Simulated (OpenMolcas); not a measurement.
# Sc²⁺ among point charges: CASSCF levels and susceptibility

How does a field of 6 point charges split the states of Sc²⁺, and what χT follows?

Program: OpenMolcas 26.06. Level of theory: state-averaged CASSCF, spin-orbit coupling by RASSI with atomic mean-field integrals. These are calculated values, not measurements, unless marked.

1 further run of the same task is left out (it didn't finish).

### Step 1. What is computed

```
Species                           : Sc²⁺ (scandium, Z = 21, 19 electrons)
Basis                             : ANO-RCC-VDZP [5s4p2d1f], 34 functions
Scalar Hamiltonian                : DKH2, point nucleus
Inactive shells                   : 1s 2s 2p 3s 3p
Active space                      : 1 electron in 5 orbitals (3d)
Some configurations of this space : 3d
Orbitals                          : optimised for each spin and parity, averaged over all roots
```

The outer shells:

3d
```
3d [↑ ][  ][  ][  ][  ]
```

The ion sits among 6 point charges of -1 e arranged as a tetragonal octahedron (D4h), 1.76 Å from the ion, with the axial distance 1.637 Å. The active orbitals were held to one l.

Each step is its own input file, run in one work folder so that later steps find the files of earlier ones. Labels, J, g values, rates, χT and fits are worked out afterwards by a script from the matrices that RASSI stores. The input lists half of the charges; inversion (Group=XYZ) makes the rest.

### Step 2. One- and two-electron integrals

The input, a.inp:

```
&GATEWAY
Coord
1

Sc 0.0 0.0 0.0
Basis=ANO-RCC-VDZP
Group=XYZ
NoMove
AngMom=0.0 0.0 0.0
AMFI
XField
3 Angstrom 0
1.760000 0.000000 0.000000 -1.000000
0.000000 1.760000 0.000000 -1.000000
0.000000 0.000000 1.636800 -1.000000
&SEWARD
```

The run is started by

```
OMP_NUM_THREADS=1 MOLCAS_MEM=1689 MOLCAS_PROJECT=a pymolcas a.inp > a.log
```

Log:

```text
Basis set label: SC.ANO-RCC...5S4P2D1F.

      Electronic valence basis set:
      ------------------
      Associated Effective Charge  21.000000 au
      Associated Actual Charge     21.000000 au
      Nuclear Model: Point charge

      Shell  nPrim  nBasis  Cartesian Spherical Contaminant
         s      21       5        X
         p      15       4        X
         d      10       2                 X
         f       6       1                 X
                  Relativistic Douglas-Kroll-Hess integrals:
                    - DKH order of Hamiltonian: 2
                    - DKH order of Properties : 0
                  Atomic mean-field integrals
```

### Step 3. CASSCF: doublets of even parity, 5 roots

The input, a.inp:

```
&RASSCF
FileOrb=start.orb
Symmetry=1
Spin=2
nActEl=1 0 0
Inactive=3 6
Ras2=5 0
CIRoot=5 5 1
SDav=5
CIMx=300
Iter=120 100
PrWF=0.3
OrbListing=Nothing
MaxOrb=0
SupSym
1
10 4 5 6 7 8 11 12 13 14 15
0
>>> COPY $Project.JobIph JOB001
```

The run is started by

```
OMP_NUM_THREADS=1 MOLCAS_MEM=1689 MOLCAS_PROJECT=a pymolcas a.inp > a.log
```

start.orb holds the contracted functions of the basis, ordered by shell, or the orbitals of the step before.

Log:

```text
Wave function specifications:
      -----------------------------

      Number of closed shell electrons          18
      Number of electrons in active shells       1
      Max number of holes in RAS1 space          0
      Max nr of electrons in RAS3 space          0
      Number of inactive orbitals                9
      Number of active orbitals                  5
      Number of secondary orbitals              20
      Spin quantum number                      0.5
      State symmetry                             1
Orbital specifications:
      -----------------------

      Symmetry species                           1   2
                                                ag  au
      Frozen orbitals                            0   0
      Inactive orbitals                          3   6
      Active orbitals                            5   0
      RAS1 orbitals                              0   0
      RAS2 orbitals                              5   0
      RAS3 orbitals                              0   0
      Secondary orbitals                         7  13
      Deleted orbitals                           0   0
      Number of basis functions                 15  19
      Number of CSFs                             5
      Number of root(s) required                 5
      Iter CI   SX   CI       RASSCF       Energy    max ROT     max BLB   max BLB  Level Ln srch  Step   QN
          iter iter root      energy       change     param      element    value   shift minimum  type update
 Nr of preliminary CI iterations:   1
        1   1    7    0  -766.35233459    0.00E+00  -8.34E-02    6  12 2 -6.92E-02*  0.08   0.00    SX    NO
        2   1    6    0  -766.35932649   -6.99E-03*  2.09E-02    1  10 2 -6.41E-03*  0.05   0.00    SX    NO
        3   1    5    0  -766.35949852   -1.72E-04* -1.51E-03    6  12 2 -4.48E-03*  0.04   0.00    SX    NO
        4   1    5    0  -766.35951139   -1.29E-05*  1.63E-03    4  10 2  8.62E-04*  0.04   0.00    SX    NO
        5   1    5    0  -766.35951258   -1.19E-06* -1.64E-04    6  12 2 -4.44E-04*  0.04   0.82    QN   YES
        6   1    4    0  -766.35951271   -1.30E-07*  4.07E-05    6  12 2 -4.41E-05   0.04   1.10    QN   YES
        7   1    3    0  -766.35951271   -2.33E-09   4.91E-06    6   9 2  1.58E-06   0.04   1.06    QN   YES
      Convergence after  7 iterations
        8   1    3    0  -766.35951271   -1.42E-11   4.91E-06    6  16 2 -1.71E-07   0.04   1.06    QN   YES
      Natural orbitals and occupation numbers for root  1
      sym 1:   1.000000   0.000000   0.000000  -0.000000   0.000000
      Natural orbitals and occupation numbers for root  2
      sym 1:   1.000000   0.000000   0.000000   0.000000   0.000000
      Natural orbitals and occupation numbers for root  3
      sym 1:   0.000000   1.000000   0.000000  -0.000000   0.000000
::    RASSCF root number  1 Total energy:   -766.39849678
::    RASSCF root number  2 Total energy:   -766.39111377
::    RASSCF root number  3 Total energy:   -766.39111377
::    RASSCF root number  4 Total energy:   -766.31860266
::    RASSCF root number  5 Total energy:   -766.29823659
```

### Step 4. RASSI: spin-orbit coupling between the states

The input, a.inp:

```
&RASSI
NrOfJobIphs=1 5
1 2 3 4 5
IphNames
JOB001
EJob
SpinOrbit
DIPRint=1.0
SOCoupling=1000.0
Subsets=2
Property=9
'ANGMOM' 1 'ANGMOM' 2 'ANGMOM' 3 'MLTPL  1' 1 'MLTPL  1' 2 'MLTPL  1' 3
'AMFI' 1 'AMFI' 2 'AMFI' 3
SOProperty=3
'ANGMOM' 1 'ANGMOM' 2 'ANGMOM' 3
```

Log:

```text
SPIN-FREE ENERGIES:
  (Shifted by EMIN (a.u.) =       -766.3984967776)

 SF State       Relative EMIN(au)   Rel lowest level(eV)    D:o, cm**(-1)      L_eff

     1             0.0000000000        0.0000000000              0.0000         2.0
     2             0.0073830064        0.2009018386           1620.3826         2.0
     3             0.0073830064        0.2009018386           1620.3826         2.0
     4             0.0798941225        2.1740298269          17534.7331         2.0
     5             0.1002601881        2.7282187021          22004.5678         2.0
     Dipole printing threshold changed to   1.00000000E+00
Eigenvalues of complex Hamiltonian:
   -----------------------------------
  (Shifted by EMIN (a.u.) =       -766.3984967776)

 SO State       Relative EMIN(au)   Rel lowest level(eV)    D:o, cm**(-1)     J-value

     1            -0.0000056514        0.0000000000              0.0000         1.1
     2            -0.0000056514        0.0000000000              0.0000         1.1
     3             0.0072514979        0.1974770936           1592.7602         1.9
     4             0.0072514979        0.1974770936           1592.7602         1.9
     5             0.0075170039        0.2047018799           1651.0320         1.9
     6             0.0075170039        0.2047018799           1651.0320         1.9
     7             0.0798958377        2.1742302829          17536.3499         1.1
     8             0.0798958377        2.1742302829          17536.3499         1.1
     9             0.1002616353        2.7284118673          22006.1258         2.1
    10             0.1002616353        2.7284118673          22006.1258         2.1
Weights of the five most important spin-orbit-free states for each spin-orbit state.

 SO State  Total energy (au)           Spin-free states, spin, and weights
 -------------------------------------------------------------------------------------------------------
    1        -0.000006       1 0.5  0.9994    2 0.5  0.0003    3 0.5  0.0003    4 0.5  0.0000    5 0.5  0.0000
    2        -0.000006       1 0.5  0.9994    2 0.5  0.0003    3 0.5  0.0003    4 0.5  0.0000    5 0.5  0.0000
    3         0.007251       3 0.5  0.5000    2 0.5  0.5000    5 0.5  0.0000    1 0.5  0.0000    4 0.5  0.0000
    4         0.007251       3 0.5  0.5000    2 0.5  0.5000    5 0.5  0.0000    1 0.5  0.0000    4 0.5  0.0000
    5         0.007517       3 0.5  0.4997    2 0.5  0.4997    1 0.5  0.0006    4 0.5  0.0000    5 0.5  0.0000
    6         0.007517       3 0.5  0.4997    2 0.5  0.4997    1 0.5  0.0006    4 0.5  0.0000    5 0.5  0.0000
    7         0.079896       4 0.5  1.0000    1 0.5  0.0000    3 0.5  0.0000    2 0.5  0.0000    5 0.5  0.0000
    8         0.079896       4 0.5  1.0000    1 0.5  0.0000    3 0.5  0.0000    2 0.5  0.0000    5 0.5  0.0000
    9         0.100262       5 0.5  1.0000    3 0.5  0.0000    2 0.5  0.0000    1 0.5  0.0000    4 0.5  0.0000
   10         0.100262       5 0.5  1.0000    3 0.5  0.0000    2 0.5  0.0000    4 0.5  0.0000    1 0.5  0.0000
 -------------------------------------------------------------------------------------------------------
```

Time for these steps: 1.5 s (1 thread of Arm Neoverse V1, shared host).

Spin-free states, with their symmetry labels:

```tsv
state	degeneracy	E (cm-1)	free-ion L (%)
2B2	1	0	D (100)
2E	2	1620	D (100)
2B1	1	17535	D (100)
2A1	1	22005	D (100)
```

With spin-orbit coupling:

```csv
E (cm-1),Degeneracy,Label,2S+1,g
0.0,2,E3/2,2,1.93 1.93 1.97
1593,2,E1/2,2,0.00 0.02 0.02
1651,2,E3/2,2,0.08 0.08 4.00
17536,2,E3/2,2,2.01 2.01 2.03
22006,2,E1/2,2,2.00 2.02 2.02
```

Principal g values are given for doublets only; a zero marks a field direction without first-order Zeeman splitting.

Powder χT (cm³ K/mol): 0.36 at 2 K, 0.36 at 5 K, 0.36 at 10 K, 0.36 at 20 K, 0.37 at 50 K, 0.38 at 100 K, 0.39 at 150 K, 0.41 at 200 K, 0.42 at 250 K, 0.43 at 300 K.

### Step 5. Summary of results

| quantity | value |
| --- | --- |
| method | CASSCF |
| spin-free ground state | 2B2, 1-fold in its orbital part |
| first state of the same spin within the active space | 2E at 1620 cm⁻¹ |
| lowest level | 2-fold E3/2, g = 1.93, 1.93, 1.97 |
| next level | 1592.8 cm⁻¹ |
| χT at 300 K | 0.43 cm³ K/mol |
| effective moment at 300 K | 1.86 μB |

**Reading.** The spin-free ground state (2B2) comes to 100 % from free-ion D terms and keeps the highest spin of the shell. χT at 300 K is 0.43, against 0.38 cm³ K/mol for the spin alone, so orbital moment adds to it. The field of point charges can differ much from that of real complexes. This is an electrostatic model: the charges have no orbitals.
